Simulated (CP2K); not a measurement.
# AlSiPNH7 (SMILES [AlH2][NH]P[SiH3]): IPEA1-xTB

What is the energy difference between two shapes of AlSiPNH7 at IPEA1-xTB? 

Program for the calculation: CP2K 2026.2.

2 further runs of the same task are left out: 2 set aside as unsound or not needed.

**1. Starting point**

AlSiPNH7: 11 atoms, total charge 0, spin state singlet. SMILES: `[AlH2][NH]P[SiH3]`. Geometry: a GFN2-xTB relaxation, a rough one for these elements and not checked as a minimum. This is one conformer, not always the lowest.

Bond lengths: Al1–N2 1.807 Å, N2–P3 1.731 Å, P3–Si4 2.231 Å, Al1–H5 1.540 Å, Al1–H6 1.543 Å, N2–H7 1.017 Å, P3–H8 1.410 Å, Si4–H9 1.463 Å, Si4–H10 1.503 Å, Si4–H11 1.464 Å. Some angles: Al1–N2–P3 130.6°, N2–P3–Si4 95.6°, Al1–N2–H7 120.8°, P3–N2–H7 108.5°, N2–Al1–H5 118.8°, N2–Al1–H6 119.2°, N2–P3–H8 99.1°, Si4–P3–H8 93.2°, P3–Si4–H9 113.3°, P3–Si4–H10 105.9°.

**2. Energy and forces at IPEA1-xTB**

molecule.xyz reads:

```xyz
11

Al     0.316970     1.723460    -0.244190
N      1.276730     0.410480     0.542440
P      0.873510    -1.243160     0.860050
Si    -0.901280    -1.299060    -0.490610
H      0.631620     2.101400    -1.703100
H     -0.661300     2.555500     0.610660
H      2.238150     0.570090     0.833210
H      0.086400    -1.063760     2.015980
H     -2.080330    -1.908100     0.126110
H     -1.219660     0.134590    -0.810170
H     -0.560810    -1.981440    -1.740370
```

calc.inp reads:

```
&FORCE_EVAL
   METHOD QS
   &DFT
      &QS
         METHOD XTB
         EPS_DEFAULT 1.0E-10
         &XTB
            GFN_TYPE TBLITE
            &TBLITE
               METHOD IPEA1
            &END
            CHECK_ATOMIC_CHARGES F
         &END
      &END
      &POISSON
         PERIODIC NONE
         POISSON_SOLVER ANALYTIC
      &END
      # self-consistent field
      &SCF
         SCF_GUESS ATOMIC
         EPS_SCF 1.0E-06
         MAX_SCF 150
         ADDED_MOS 2
         &DIAGONALIZATION
            ALGORITHM STANDARD
         &END
         &MIXING
            METHOD DIRECT_P_MIXING
            ALPHA 0.4
         &END
         &SMEAR ON
            METHOD FERMI_DIRAC
            ELECTRONIC_TEMPERATURE [K] 300
         &END
      &END
      # extra output
      &PRINT
         &MOMENTS
            PERIODIC F
            REFERENCE COM
            MAX_MOMENT 1
         &END
         &MO ON
            ENERGIES T
            OCCUPATION_NUMBERS T
            NDIGITS 6
            &EACH
               QS_SCF 0
            &END
            ADD_LAST NUMERIC
         &END
         &HIRSHFELD OFF
         &END
      &END
   &END
   &SUBSYS
      &CELL
         ABC 12.3 12.5 11.8
         PERIODIC NONE
      &END
      &TOPOLOGY
         COORD_FILE_NAME molecule.xyz
         COORD_FILE_FORMAT XYZ
         &CENTER_COORDINATES
         &END
      &END
   &END
   # extra output
   &PRINT
      &FORCES ON
      &END
   &END
&END

&GLOBAL
   PROJECT_NAME calc
   RUN_TYPE ENERGY_FORCE
   PRINT_LEVEL MEDIUM
&END
```

Run with:

```console
$ OMP_NUM_THREADS=1 cp2k.psmp -i calc.inp > calc.out 2>&1
```

Output (excerpt; [...] marks lines left out):

```text
CP2K| version string:                                       CP2K version 2026.2
[...]
 GLOBAL| Method name                                                        CP2K
[...]
 GLOBAL| Run type                                                   ENERGY_FORCE
[...]
                             - Atoms:                                         11
[...]
                             - Spherical basis functions:                     46
[...]
 Number of electrons:                                                         24
[...]
  *** SCF run converged in    17 steps ***
[...]
  Fermi energy:                                                -0.28211148027285
[...]
 TB_DIPOLE| Moment [Debye]          0.09221401      -0.73991404       0.22722911
 TB_DIPOLE| Derivative [a.u.]       0.00000000       0.00000000       0.00000000
[...]
 ENERGY| Total FORCE_EVAL ( QS ) energy [hartree]            -13.518199242920996
 FORCES| Atomic forces [hartree/bohr]
 FORCES|   Atom     x               y               z               |f|
 FORCES|      1 -1.68012933E-02  1.50770145E-02 -1.28421348E-02   2.59715277E-02
 FORCES|      2  1.12974946E-02  8.11865618E-03 -1.35658289E-03   1.39780642E-02
 FORCES|      3 -2.24979498E-02 -4.35768533E-03  1.01349620E-02   2.50572269E-02
 FORCES|      4  2.77182641E-03  6.05237381E-03  1.78001621E-03   6.89076978E-03
 FORCES|      5 -1.46571542E-03 -3.60462823E-03  1.19204555E-02   1.25394946E-02
 FORCES|      6  8.41798109E-03 -8.83096838E-03 -6.32922814E-03   1.37443638E-02
 FORCES|      7  4.84157068E-03 -1.75186429E-03  1.25111664E-03   5.29859679E-03
 FORCES|      8  7.02523473E-03 -8.03233642E-03 -8.14004191E-03   1.34213499E-02
 FORCES|      9  8.99001708E-03  4.19183129E-03 -7.97808007E-03   1.27295569E-02
 FORCES|     10  3.12613435E-03 -1.27194634E-02  2.25618470E-03   1.32908930E-02
 FORCES|     11 -5.70530037E-03  5.85707030E-03  9.30333282E-03   1.23857873E-02
 FORCES| Sum     1.90819582E-17 -1.41379963E-16  1.37043155E-16
 FORCES| Total atomic force                                       1.97821236E-16
[...]
```

Wall time 1.3 s (1 thread of Intel Xeon Platinum 8259CL at 2.50GHz (Skylake/Cascade Lake), shared host); peak memory 0.19 GiB.

**3. The distorted shape at the same level**

molecule.xyz reads:

```xyz
11

Al     0.242001     1.741214    -0.263118
N      1.240760     0.380182     0.555259
P      0.871616    -1.176309     0.912856
Si    -0.899778    -1.178840    -0.486961
H      0.671792     2.130520    -1.719483
H     -0.715531     2.496064     0.685729
H      2.202480     0.512496     0.888851
H      0.113720    -1.021659     2.045180
H     -2.087565    -1.907695     0.157592
H     -1.202074     0.124453    -0.830352
H     -0.642575    -1.972909    -1.728367
```

calc.inp reads:

```
&force_eval
  method QUICKSTEP
  &dft
    charge 0
    multiplicity 1
    &qs
      method XTB
      eps_default 1.0E-10
      &xtb
        gfn_type TBLITE
        &tblite
          method IPEA1
        &end tblite
        check_atomic_charges F
      &end xtb
    &end qs
    &poisson
      periodic NONE
      poisson_solver ANALYTIC
    &end poisson
    &scf
      scf_guess ATOMIC
      eps_scf 1.0E-06
      max_scf 150
      added_mos 2
      &diagonalization
        algorithm STANDARD
      &end diagonalization
      &mixing
        method DIRECT_P_MIXING
        alpha 0.4
      &end mixing
      &smear ON
        method FERMI_DIRAC
        electronic_temperature [K] 300
      &end smear
    &end scf
    # extra output
    &print
      &moments
        periodic F
        reference COM
        max_moment 1
      &end moments
      &mo ON
        energies T
        occupation_numbers T
        ndigits 6
        &each
          qs_scf 0
        &end each
        add_last NUMERIC
      &end mo
      &hirshfeld OFF
      &end hirshfeld
    &end print
  &end dft
  &subsys
    # box in angstrom
    &cell
      abc [angstrom] 12.3 12.5 11.8
      periodic NONE
    &end cell
    &topology
      coord_file_name molecule.xyz
      coord_file_format XYZ
      &center_coordinates
      &end center_coordinates
    &end topology
  &end subsys
  # extra output
  &print
    &forces ON
    &end forces
  &end print
&end force_eval
&global
  project_name calc
  run_type ENERGY_FORCE
  print_level MEDIUM
&end global
```

Run with:

```console
$ OMP_NUM_THREADS=1 cp2k.psmp calc.inp > calc.out
```

Output (excerpt; [...] marks lines left out):

```text
CP2K| version string:                                       CP2K version 2026.2
[...]
 GLOBAL| Method name                                                        CP2K
[...]
 GLOBAL| Run type                                                   ENERGY_FORCE
[...]
                             - Atoms:                                         11
[...]
                             - Spherical basis functions:                     46
[...]
 Number of electrons:                                                         24
[...]
  *** SCF run converged in    17 steps ***
[...]
  Fermi energy:                                                -0.27160230347035
[...]
 TB_DIPOLE| Moment [Debye]          0.09948468       0.05559746       0.03638450
 TB_DIPOLE| Derivative [a.u.]       0.00000000       0.00000000       0.00000000
[...]
 ENERGY| Total FORCE_EVAL ( QS ) energy [hartree]            -13.503818901963850
 FORCES| Atomic forces [hartree/bohr]
 FORCES|   Atom     x               y               z               |f|
 FORCES|      1 -1.71485110E-03  2.53095179E-03 -6.26342296E-03   6.96971293E-03
 FORCES|      2  3.22498808E-02  7.09887114E-02 -1.45009046E-02   7.93078066E-02
 FORCES|      3 -3.47485037E-02 -5.85360563E-02 -1.90887425E-03   6.80997224E-02
 FORCES|      4  2.28180999E-04 -6.71063899E-02  1.94003770E-02   6.98548084E-02
 FORCES|      5 -6.58299706E-03 -4.96388421E-03  1.96586458E-02   2.13175597E-02
 FORCES|      6  8.77315752E-03 -8.18388748E-03 -1.14010791E-02   1.65507979E-02
 FORCES|      7 -4.33206578E-03  5.47838621E-03 -4.88677891E-03   8.52409042E-03
 FORCES|      8 -4.94995508E-03 -6.63247137E-03  7.93652656E-03   1.14664810E-02
 FORCES|      9  2.26072625E-02  1.78259929E-02 -1.62722684E-02   3.30702443E-02
 FORCES|     10 -7.89632756E-03  3.53787684E-02 -8.46438029E-03   3.72243869E-02
 FORCES|     11 -3.63378153E-03  1.32198785E-02  1.67021591E-02   2.16086018E-02
 FORCES| Sum    -4.07660017E-17 -2.94902991E-16  2.42861287E-17
 FORCES| Total atomic force                                       2.98696262E-16
[...]
```

Wall time 1.6 s (1 thread of Intel Xeon Platinum 8259CL at 2.50GHz (Skylake/Cascade Lake), shared host); peak memory 0.19 GiB.

**4. Outcome**

Level: IPEA1-xTB.

| quantity | value |
| --- | --- |
| first shape: total energy | -13.51820 Eh |
| first shape: dipole moment (from atomic charges alone) | 0.78 D |
| first shape: HOMO energy | -10.73 eV |
| first shape: LUMO energy | -6.78 eV |
| first shape: HOMO–LUMO gap | 3.95 eV |
| first shape: largest force on an atom | 1.336 eV/Å |
| distorted shape: total energy | -13.50382 Eh |
| distorted shape: dipole moment (from atomic charges alone) | 0.12 D |
| distorted shape: HOMO energy | -10.45 eV |
| distorted shape: LUMO energy | -6.49 eV |
| distorted shape: HOMO–LUMO gap | 3.96 eV |
| distorted shape: largest force on an atom | 4.078 eV/Å |
| energy change with the atoms displaced | 0.391 eV |

In words: With the atoms displaced the energy rises by 0.39 eV (37.8 kJ/mol). The first shape isn't relaxed at this level, so the change isn't measured from a minimum. The largest force (first shape) is 1.34 eV/Å: the shape isn't a stationary point for this species at this level. The dipole (first shape) comes from point charges on the atoms alone, without atomic dipoles, so it is partial. The dipole (distorted shape) comes from point charges on the atoms alone, without atomic dipoles, so it is partial.
